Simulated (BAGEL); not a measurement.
**C2H5BO (SMILES B/C=C/O): RI-MP2/6-311+G(d,p) (density fitting with qzvpp-jkfit)**

Aim: the energy change on altering one bond length of C2H5BO at RI-MP2/6-311+G** (density fitting with qzvpp-jkfit), from 2 runs. 

The results are computed with BAGEL 1.2.2.

## Step 1: Starting point

The species is C2H5BO (9 atoms), meant as a singlet with charge 0. As SMILES, `B/C=C/O`. The shape is that of a PBE0-D4/def2-TZVP optimisation. This is a higher conformer, about 8 kJ/mol above the lowest found by a separate search.

Bond lengths: B1–C2 1.510 Å, C2–C3 1.345 Å, C3–O4 1.336 Å, B1–H5 1.197 Å, B1–H6 1.201 Å, C2–H7 1.087 Å, C3–H8 1.089 Å, O4–H9 0.961 Å. Angles: B1–C2–C3 118.3°, C2–C3–O4 123.3°, B1–C2–H7 124.4°, C3–C2–H7 117.3°, C2–B1–H5 122.1°, C2–B1–H6 119.0°, C2–C3–H8 120.7°, O4–C3–H8 116.1°, C3–O4–H9 110.4°, H5–B1–H6 118.9°.

## Step 2: The energy at RI-MP2/6-311+G(d,p) (density fitting with qzvpp-jkfit)

job.json

```json
{ "bagel": [

{
  "title": "molecule",
  "basis": "6-311+gss.json",
  "df_basis": "qzvpp-jkfit",
  "angstrom": true,
  "geometry": [
    { "atom": "B", "xyz": [   -0.282800,    0.909000,   -1.314600 ] },
    { "atom": "C", "xyz": [    0.540200,    0.034200,   -0.399500 ] },
    { "atom": "C", "xyz": [   -0.034800,   -0.431600,    0.724200 ] },
    { "atom": "O", "xyz": [    0.600200,   -1.212400,    1.603600 ] },
    { "atom": "H", "xyz": [    0.160100,    1.360100,   -2.331100 ] },
    { "atom": "H", "xyz": [   -1.418300,    1.160500,   -1.013000 ] },
    { "atom": "H", "xyz": [    1.573400,   -0.248500,   -0.585700 ] },
    { "atom": "H", "xyz": [   -1.067600,   -0.181900,    0.964200 ] },
    { "atom": "H", "xyz": [    0.018100,   -1.435700,    2.334900 ] }
  ]
},
{
  "title": "hf"
},
{
  "title": "mp2",
  "ncore": 4
}

]}
```

The basis set 6-311+G** is read from a file made from the Basis Set Exchange's data (not shown).

The run is started by

```sh
BAGEL_NUM_THREADS=1 BAGEL job.json > job.out
```

Output:

```text
* using 1 threads per process

  ===============================================================
  ===============================================================

  *** Geometry ***

  { "atom" : "B", "xyz" : [     -0.534415,      1.717761,     -2.484234 ] },
  { "atom" : "C", "xyz" : [      1.020830,      0.064629,     -0.754946 ] },
  { "atom" : "C", "xyz" : [     -0.065762,     -0.815606,      1.368540 ] },
  { "atom" : "O", "xyz" : [      1.134214,     -2.291104,      3.030365 ] },
  { "atom" : "H", "xyz" : [      0.302545,      2.570217,     -4.405141 ] },
  { "atom" : "H", "xyz" : [     -2.680199,      2.193027,     -1.914293 ] },
  { "atom" : "H", "xyz" : [      2.973295,     -0.469597,     -1.106813 ] },
  { "atom" : "H", "xyz" : [     -2.017472,     -0.343741,      1.822074 ] },
  { "atom" : "H", "xyz" : [      0.034204,     -2.713080,      4.412322 ] },

  Number of auxiliary basis functions:      392

  Since a DF basis is specified, we compute 2- and 3-index integrals:
    o Being stored without compression. Storage requirement is 0.044 GB

  Number of basis functions:      118
  Number of electrons      :       30

    * METHOD: MOLECULE                             0.21

  *** RHF ***

  === Nuclear Repulsion ===
   101.8530822431

      * DIIS with orbital gradients will be used.

  === RHF iteration (6-311+gss.json) ===
      0       -177.93025443          0.02456786           0.06
      1       -178.12473802          0.01507508           0.06
      2       -178.20576627          0.00220775           0.06
      3       -178.20826903          0.00092074           0.06
      4       -178.20866734          0.00014282           0.06
      5       -178.20868614          0.00004704           0.05
      6       -178.20868861          0.00002299           0.05
      7       -178.20868907          0.00000602           0.05
      8       -178.20868912          0.00000260           0.05
      9       -178.20868913          0.00000092           0.05
     10       -178.20868913          0.00000052           0.05
     11       -178.20868913          0.00000015           0.05
     12       -178.20868913          0.00000004           0.06
     13       -178.20868913          0.00000002           0.06
     14       -178.20868913          0.00000001           0.05
    * SCF iteration converged.

    * Permanent dipole moment:
           (    0.566798,     0.376402,    -0.972230) a.u.

    * METHOD: HF                                   1.02

  *** RHF ***

  === Nuclear Repulsion ===
   101.8530822431

      * DIIS with orbital gradients will be used.

  === RHF iteration (6-311+gss.json) ===
      0       -178.20868913          0.00000000           0.05
    * SCF iteration converged.

    * Permanent dipole moment:
           (    0.566798,     0.376402,    -0.972231) a.u.

  === DF-MP2 calculation ===

    * freezing 4 orbitals
    * 3-index integral transformation done
    * assembly done

      MP2 correlation energy:   -0.5703388441      0.06

      MP2 total energy:       -178.7790279707

    * METHOD: MP2                                  0.19

  ===============================================================
```

Run time: 1.6 s. Hardware: 1 thread of Arm Neoverse V1, shared host; peak memory 0.13 GiB.

## Step 3: The distorted shape, same level

calc.json

```json
{ "bagel": [

{
  "title": "molecule",
  "basis": "6-311+gss.json",
  "df_basis": "qzvpp-jkfit",
  "angstrom": true,
  "geometry": [
    { "atom": "B", "xyz": [   -1.044806,    1.845967,   -2.369888 ] },
    { "atom": "C", "xyz": [   -0.221806,    0.971167,   -1.454788 ] },
    { "atom": "C", "xyz": [   -0.796806,    0.505367,   -0.331088 ] },
    { "atom": "O", "xyz": [    0.600200,   -1.212400,    1.603600 ] },
    { "atom": "H", "xyz": [   -0.601906,    2.297067,   -3.386388 ] },
    { "atom": "H", "xyz": [   -2.180306,    2.097467,   -2.068288 ] },
    { "atom": "H", "xyz": [    0.811394,    0.688467,   -1.640988 ] },
    { "atom": "H", "xyz": [   -1.829606,    0.755067,   -0.091088 ] },
    { "atom": "H", "xyz": [    0.018100,   -1.435700,    2.334900 ] }
  ]
},
{ "title": "hf" },
{ "title": "mp2", "ncore": 4 }

]}
```

The basis set 6-311+G** is read from a file made from the Basis Set Exchange's data (not shown).

The run is started by

```sh
BAGEL_NUM_THREADS=1 BAGEL calc.json > calc.out
```

Output:

```text
* using 1 threads per process

  ===============================================================
  ===============================================================

  *** Geometry ***

  { "atom" : "B", "xyz" : [     -1.974397,      3.488372,     -4.478439 ] },
  { "atom" : "C", "xyz" : [     -0.419153,      1.835240,     -2.749151 ] },
  { "atom" : "C", "xyz" : [     -1.505745,      0.955005,     -0.625666 ] },
  { "atom" : "O", "xyz" : [      1.134214,     -2.291104,      3.030365 ] },
  { "atom" : "H", "xyz" : [     -1.137437,      4.340828,     -6.399346 ] },
  { "atom" : "H", "xyz" : [     -4.120181,      3.963638,     -3.908498 ] },
  { "atom" : "H", "xyz" : [      1.533312,      1.301014,     -3.101018 ] },
  { "atom" : "H", "xyz" : [     -3.457454,      1.426870,     -0.172131 ] },
  { "atom" : "H", "xyz" : [      0.034204,     -2.713080,      4.412322 ] },

  Number of auxiliary basis functions:      392

  Since a DF basis is specified, we compute 2- and 3-index integrals:
    o Being stored without compression. Storage requirement is 0.044 GB

  Number of basis functions:      118
  Number of electrons      :       30

    * METHOD: MOLECULE                             0.20

  *** RHF ***

  === Nuclear Repulsion ===
    82.3658812261

      * DIIS with orbital gradients will be used.

  === RHF iteration (6-311+gss.json) ===
      0       -177.43035656          0.03076775           0.05
      1       -173.85786319          0.06198681           0.05
      2       -177.74414886          0.01738814           0.05
      3       -177.85147957          0.01020087           0.05
      4       -177.91243560          0.00405809           0.05
      5       -177.92499987          0.00170109           0.05
[... 14 lines of this table left out ...]
     20       -177.93313172          0.00000001           0.06
     21       -177.93313172          0.00000000           0.06
    * SCF iteration converged.

    * Permanent dipole moment:
           (    1.378543,    -1.341997,     1.331053) a.u.

    * METHOD: HF                                   1.36

  *** RHF ***

  === Nuclear Repulsion ===
    82.3658812261

      * DIIS with orbital gradients will be used.

  === RHF iteration (6-311+gss.json) ===
      0       -177.93313172          0.00000000           0.05
    * SCF iteration converged.

    * Permanent dipole moment:
           (    1.378543,    -1.341997,     1.331053) a.u.

  === DF-MP2 calculation ===

    * freezing 4 orbitals
    * 3-index integral transformation done
    * assembly done

      MP2 correlation energy:   -0.6398988568      0.06

      MP2 total energy:       -178.5730305768

    * METHOD: MP2                                  0.19

  ===============================================================
```

It took 1.9 s on 1 thread of Arm Neoverse V1, shared host; peak memory 0.13 GiB.

## Step 4: Summary of results

Level: RI-MP2/6-311+G** (density fitting with qzvpp-jkfit), 4 core orbitals frozen.

```
                                                         quantity          value
                                        first shape: total energy  -178.77903 Eh
         first shape: correlation energy (4 core orbitals frozen)     -570.3 mEh
                                    distorted shape: total energy  -178.57303 Eh
     distorted shape: correlation energy (4 core orbitals frozen)     -639.9 mEh
energy change with the C3–O4 bond stretched from 1.336 to 2.940 Å       5.605 eV
```

What this shows: With the C3–O4 bond stretched from 1.336 to 2.940 Å the energy rises by 5.61 eV (129 kcal/mol). The first shape isn't relaxed at this level, so the change isn't measured from a minimum. A restricted reference can't describe the breaking bond well at this length.
